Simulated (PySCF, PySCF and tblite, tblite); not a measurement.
# C9H12: conformers and averaged spectra, part 3 of 3

PySCF and tblite. Atoms count from 0.

### Step 11. Single-point energy, conformer 1: HF/pcseg-1 in benzene

Job settings and geometry (Å):

```
{"job": {"xc": "HF", "basis": "pcseg-1", "solvent": "benzene", "kind": "sp"}, "charge": 0, "multiplicity": 1}
C     -2.227408     0.928233    -0.619705
C     -2.132510    -0.151154     0.450644
C     -1.070385    -1.206309     0.113501
C      0.307090    -0.608334     0.084083
C      0.958873    -0.297553     1.271670
C      2.211704     0.287469     1.259396
C      2.834135     0.570114     0.055144
C      2.196597     0.260966    -1.133555
C      0.941850    -0.323128    -1.117522
H     -2.482189     0.489777    -1.582392
H     -2.994027     1.655144    -0.360923
H     -1.277876     1.449361    -0.719869
H     -3.101120    -0.645552     0.555305
H     -1.886829     0.310705     1.409278
H     -1.303502    -1.650828    -0.856197
H     -1.107791    -1.995871     0.868149
H      0.478890    -0.520209     2.214507
H      2.705432     0.522854     2.191264
H      3.812632     1.027517     0.043846
H      2.677534     0.476090    -2.077045
H      0.449978    -0.562348    -2.050049
```

The program printed:

```text
final grid: 165336 points
cycle   1  E = -347.6166359594  dE =  2.572e+00  |g| = 4.943e-01  |ddm| = 4.532e+00
cycle   2  E = -347.7057264859  dE = -8.909e-02  |g| = 1.404e-01  |ddm| = 8.460e-01
cycle   3  E = -347.7124222778  dE = -6.696e-03  |g| = 5.364e-02  |ddm| = 3.275e-01
cycle   4  E = -347.7132703927  dE = -8.481e-04  |g| = 8.904e-03  |ddm| = 7.660e-02
cycle   5  E = -347.7132944061  dE = -2.401e-05  |g| = 3.091e-03  |ddm| = 1.331e-02
cycle   6  E = -347.7132978718  dE = -3.466e-06  |g| = 7.397e-04  |ddm| = 4.534e-03
cycle   7  E = -347.7132981843  dE = -3.126e-07  |g| = 2.391e-04  |ddm| = 1.641e-03
cycle   8  E = -347.7132982384  dE = -5.402e-08  |g| = 1.276e-04  |ddm| = 6.553e-04
cycle   9  E = -347.7132982555  dE = -1.717e-08  |g| = 5.856e-05  |ddm| = 3.479e-04
cycle  10  E = -347.7132982613  dE = -5.772e-09  |g| = 2.026e-05  |ddm| = 2.493e-04
cycle  11  E = -347.7132982619  dE = -5.899e-10  |g| = 5.741e-06  |ddm| = 9.095e-05
converged SCF energy = -347.7132982619
```

It took 6.5 s on 1 thread of Arm Neoverse V1, shared host; peak memory 0.73 GiB.

In short: HOMO -8.91 eV, LUMO 3.43 eV; dipole 0.49 D.

### Step 12. Shieldings, conformer 2: KT3/pcSseg-1 in benzene

Job settings and geometry (Å):

```
{"job": {"xc": "KT3", "basis": "pcSseg-1", "solvent": "benzene", "kind": "nmr", "pop": false}, "charge": 0, "multiplicity": 1}
C     -3.279908    -0.335189    -0.108994
C     -1.803935    -0.037204    -0.337519
C     -0.957688    -0.383570     0.893399
C      0.491131    -0.082887     0.640073
C      1.325384    -1.041121     0.078492
C      2.650531    -0.752547    -0.194616
C      3.160426     0.502764     0.089165
C      2.337385     1.466157     0.646626
C      1.012712     1.174119     0.918357
H     -3.861935    -0.082632    -0.992250
H     -3.427512    -1.390911     0.108750
H     -3.661264     0.243180     0.729897
H     -1.674467     1.021571    -0.572846
H     -1.441094    -0.611497    -1.192861
H     -1.083425    -1.443381     1.125557
H     -1.315349     0.197135     1.746454
H      0.932811    -2.023893    -0.142785
H      3.287735    -1.509327    -0.629288
H      4.195358     0.728967    -0.121992
H      2.729382     2.447806     0.871075
H      0.374802     1.929404     1.355936
```

The program printed:

```text
coarse grid: 17216 points
cycle   1  E = -355.8331254946  dE =  9.854e-01  |g| = 5.989e-01  |ddm| = 4.435e+00
cycle   2  E = -355.7520957192  dE =  8.103e-02  |g| = 8.139e-01  |ddm| = 1.609e+00
cycle   3  E = -355.9413437139  dE = -1.892e-01  |g| = 5.580e-02  |ddm| = 1.001e+00
cycle   4  E = -355.9418621788  dE = -5.185e-04  |g| = 3.252e-02  |ddm| = 8.794e-02
cycle   5  E = -355.9421242304  dE = -2.621e-04  |g| = 1.118e-02  |ddm| = 4.041e-02
cycle   6  E = -355.9421524545  dE = -2.822e-05  |g| = 5.255e-03  |ddm| = 1.622e-02
cycle   7  E = -355.9421601287  dE = -7.674e-06  |g| = 6.499e-04  |ddm| = 6.033e-03
final grid: 165336 points
cycle   8  E = -355.9362602547  dE = -2.602e-04  |g| = 3.718e-03  |ddm| = 1.283e-01
cycle   9  E = -355.9362587262  dE =  1.528e-06  |g| = 4.038e-03  |ddm| = 6.529e-03
cycle  10  E = -355.9362629682  dE = -4.242e-06  |g| = 1.013e-03  |ddm| = 5.240e-03
cycle  11  E = -355.9362631942  dE = -2.261e-07  |g| = 4.003e-04  |ddm| = 1.155e-03
cycle  12  E = -355.9362632364  dE = -4.219e-08  |g| = 1.108e-04  |ddm| = 5.477e-04
cycle  13  E = -355.9362632389  dE = -2.517e-09  |g| = 6.322e-05  |ddm| = 1.767e-04
cycle  14  E = -355.9362632401  dE = -1.118e-09  |g| = 5.818e-06  |ddm| = 6.426e-05
cycle  15  E = -355.9362632401  dE = -8.640e-12  |g| = 2.657e-06  |ddm| = 9.347e-06
converged SCF energy = -355.9362632401

GIAO shielding tensors (ppm)
atom      isotropic    diamagn.    paramagn.     s11        s22        s33       span
  0 C      166.325     244.911     -78.586    156.144    157.111    185.720     29.576
  1 C      148.374     248.737    -100.363    136.426    139.378    169.319     32.893
  2 C      139.916     250.443    -110.526    127.563    127.686    164.500     36.938
  3 C       46.962     259.805    -212.844    -38.770      7.680    171.974    210.743
  4 C       62.956     250.437    -187.481    -32.402     59.123    162.147    194.548
  5 C       62.666     252.455    -189.789    -37.415     53.375    172.037    209.452
  6 C       65.370     252.029    -186.659    -33.522     55.053    174.578    208.099
  7 C       62.676     252.396    -189.720    -37.405     53.395    172.038    209.442
  8 C       62.958     250.030    -187.072    -32.390     59.122    162.142    194.531
  9 H       30.399      27.276       3.124     26.273     27.503     37.423     11.150
 10 H       30.697      28.678       2.019     26.664     29.205     36.223      9.559
 11 H       30.698      28.519       2.179     26.666     29.204     36.224      9.558
 12 H       30.222      33.440      -3.219     25.547     31.558     33.560      8.012
 13 H       30.224      33.570      -3.346     25.548     31.568     33.556      8.008
 14 H       29.218      33.413      -4.195     25.277     29.724     32.652      7.375
 15 H       29.216      33.320      -4.103     25.278     29.718     32.653      7.375
 16 H       24.517      34.774     -10.257     20.907     23.532     29.111      8.204
 17 H       24.414      30.687      -6.272     21.075     25.089     27.080      6.006
 18 H       24.529      29.499      -4.970     21.292     25.588     26.708      5.415
 19 H       24.415      30.457      -6.042     21.075     25.090     27.079      6.004
 20 H       24.517      34.586     -10.069     20.908     23.535     29.110      8.202
```

Wall time 32 s (1 thread of Arm Neoverse V1, shared host); peak memory 0.99 GiB.

This run: HOMO -5.96 eV, LUMO -0.91 eV; dipole 0.52 D.

### Step 13. Single-point energy, conformer 2: HF/pcseg-1 in benzene

Changed since step 12:

```diff
@@ -1,2 +1,2 @@
-{"job": {"xc": "KT3", "basis": "pcSseg-1", "solvent": "benzene", "kind": "nmr", "pop": false}, "charge": 0, "multiplicity": 1}
+{"job": {"xc": "HF", "basis": "pcseg-1", "solvent": "benzene", "kind": "sp"}, "charge": 0, "multiplicity": 1}
 C     -3.279908    -0.335189    -0.108994
```

The program printed:

```text
final grid: 165336 points
cycle   1  E = -347.6180246088  dE =  2.565e+00  |g| = 4.941e-01  |ddm| = 4.540e+00
cycle   2  E = -347.7072092607  dE = -8.918e-02  |g| = 1.399e-01  |ddm| = 8.518e-01
cycle   3  E = -347.7139656863  dE = -6.756e-03  |g| = 5.109e-02  |ddm| = 3.287e-01
cycle   4  E = -347.7147513684  dE = -7.857e-04  |g| = 8.271e-03  |ddm| = 7.353e-02
cycle   5  E = -347.7147728505  dE = -2.148e-05  |g| = 3.083e-03  |ddm| = 1.267e-02
cycle   6  E = -347.7147762799  dE = -3.429e-06  |g| = 7.255e-04  |ddm| = 4.345e-03
cycle   7  E = -347.7147765970  dE = -3.171e-07  |g| = 2.516e-04  |ddm| = 1.555e-03
cycle   8  E = -347.7147766614  dE = -6.444e-08  |g| = 1.379e-04  |ddm| = 6.809e-04
cycle   9  E = -347.7147766827  dE = -2.131e-08  |g| = 6.266e-05  |ddm| = 3.869e-04
cycle  10  E = -347.7147766895  dE = -6.781e-09  |g| = 1.891e-05  |ddm| = 2.838e-04
cycle  11  E = -347.7147766900  dE = -4.703e-10  |g| = 5.231e-06  |ddm| = 8.175e-05
converged SCF energy = -347.7147766900
```

Run time: 6.5 s. Hardware: 1 thread of Arm Neoverse V1, shared host; peak memory 0.74 GiB.

In short: HOMO -8.90 eV, LUMO 3.48 eV; dipole 0.52 D.

### Step 14. The ensemble: properties at KT3/pcSseg-1 in benzene

Job settings and geometry (Å):

```
{"job": {"study": "conf", "smiles": "CCCc1ccccc1", "search": {"seed": 5675, "n_embed": 90, "ff_keep": 18, "window": 3.0, "nmax": 4, "temps": [150, 200, 250, 298.15, 400], "t_ref": 298.15, "order": 0.002}, "level": {"nmr": {"xc": "KT3", "basis": "pcSseg-1", "solvent": "benzene"}, "sp": {"xc": "HF", "basis": "pcseg-1", "solvent": "benzene"}, "change": "KT3/pcSseg-1; solvent benzene; energies HF/pcseg-1", "top": 4}, "kind": "conf"}, "charge": 0, "multiplicity": 1}
C     -2.227408     0.928233    -0.619705
C     -2.132510    -0.151154     0.450644
C     -1.070385    -1.206309     0.113501
C      0.307090    -0.608334     0.084083
C      0.958873    -0.297553     1.271670
C      2.211704     0.287469     1.259396
C      2.834135     0.570114     0.055144
C      2.196597     0.260966    -1.133555
C      0.941850    -0.323128    -1.117522
H     -2.482189     0.489777    -1.582392
H     -2.994027     1.655144    -0.360923
H     -1.277876     1.449361    -0.719869
H     -3.101120    -0.645552     0.555305
H     -1.886829     0.310705     1.409278
H     -1.303502    -1.650828    -0.856197
H     -1.107791    -1.995871     0.868149
H      0.478890    -0.520209     2.214507
H      2.705432     0.522854     2.191264
H      3.812632     1.027517     0.043846
H      2.677534     0.476090    -2.077045
H      0.449978    -0.562348    -2.050049
```

The program printed:

```text
conformer  sym    E(xTB)   E(DFT)   G(298.15 K)  weight  dipole/D
    1     C1      0.000    0.000    0.000   0.6885    0.493
    2     Cs      0.110    0.341    0.470   0.3115    0.521

mean shielding (ppm) by class
class atoms           150 K      200 K      250 K   298.15 K      400 K
  0 C  0            169.021    168.883    168.795    168.737    168.664
  1 C  1            152.107    151.916    151.794    151.714    151.614
  2 C  2            141.882    141.782    141.717    141.676    141.622
  3 C  3             48.258     48.191     48.149     48.121     48.086
  4 C  4,8           61.998     62.047     62.078     62.099     62.125
  5 C  5,7           62.875     62.864     62.858     62.853     62.848
  6 C  6              65.11     65.123     65.131     65.137     65.144
  7 H  9,10,11       30.893     30.878     30.868     30.862     30.854
  8 H  12,13         30.113     30.119     30.122     30.125     30.128
  9 H  14,15         29.084      29.09     29.095     29.098     29.101
 10 H  16,20         24.511     24.511     24.512     24.512     24.512
 11 H  17,19         24.404     24.405     24.405     24.405     24.405
 12 H  18            24.499       24.5     24.501     24.502     24.503
```

Run time: 77 s. Hardware: 1 thread of Arm Neoverse V1, shared host. This counts the runs that the step sums up.

Against the first level, at 298 K (shifts, ppm; largest changes first):

```
   atoms  mPW1PW91/pcSseg-1 in chloroform  KT3/pcSseg-1 in benzene  change
      C3                            150.6                    137.0   -13.7
  C5, C7                            134.7                    122.2   -12.5
  C4, C8                            135.2                    123.0   -12.2
      C6                            131.7                    119.9   -11.8
      C1                             32.3                     33.4    +1.1
      C2                             42.9                     43.4    +0.5
H17, H19                             7.71                     7.35   -0.36
      C0                             16.0                     16.3    +0.4
H16, H20                             7.59                     7.24   -0.36
     H18                             7.58                     7.25   -0.33
```

Weights: from PBE0/def2-SVP in chloroform energies 1: 58 %, 2: 42 %; from HF/pcseg-1 in benzene energies 1: 69 %, 2: 31 % (with a dispersion term where the level has one and the same thermal terms, so they don't follow from the SCF energies alone). Times: 4.1 min and 77 s.

### Step 15. Summary of results

This closing draws on all 3 parts.

| quantity | value |
| --- | --- |
| conformers | 2; the first in weight is no. 1 (C1), 58 % at 298 K |
| root-mean-square dipole | 0.51 D |
| averaged $^{13}$C shifts (mPW1PW91/pcSseg-1 in chloroform) | 150.6, 135.2, 134.7, 131.7, 42.9, 32.3, 16.0 ppm |
| averaged $^{1}$H shifts (mPW1PW91/pcSseg-1 in chloroform) | 7.71, 7.59, 7.58, 2.66, 1.56, 0.91 ppm |

In words: At 298 K conformer 1 holds 58 % of the ensemble (57 % at 150 K, 59 % at 400 K). Among conformers over 5 %, C1 differs by 5.0 ppm, while the average moves by 0.1 ppm from 150 to 400 K. Against 3 measured $^{13}$C shifts the average misses by 4.7 ppm, the leading conformer alone by 3.2 ppm. Against 3 measured $^{1}$H shifts the average misses by 0.07 ppm, the leading conformer alone by 0.13 ppm. Vibration is missing from the shifts, so part of that gap is not the functional's. Among vicinal couplings, H12–H14 differs most between the conformers listed (3.2 for no. 1, 13.0 for no. 2; average 7.3 Hz). Between mPW1PW91/pcSseg-1 in chloroform and KT3/pcSseg-1 in benzene, C3 changes most, by 13.7 ppm; the energies behind both averages, dispersion terms included where typed, rank the same conformer first.
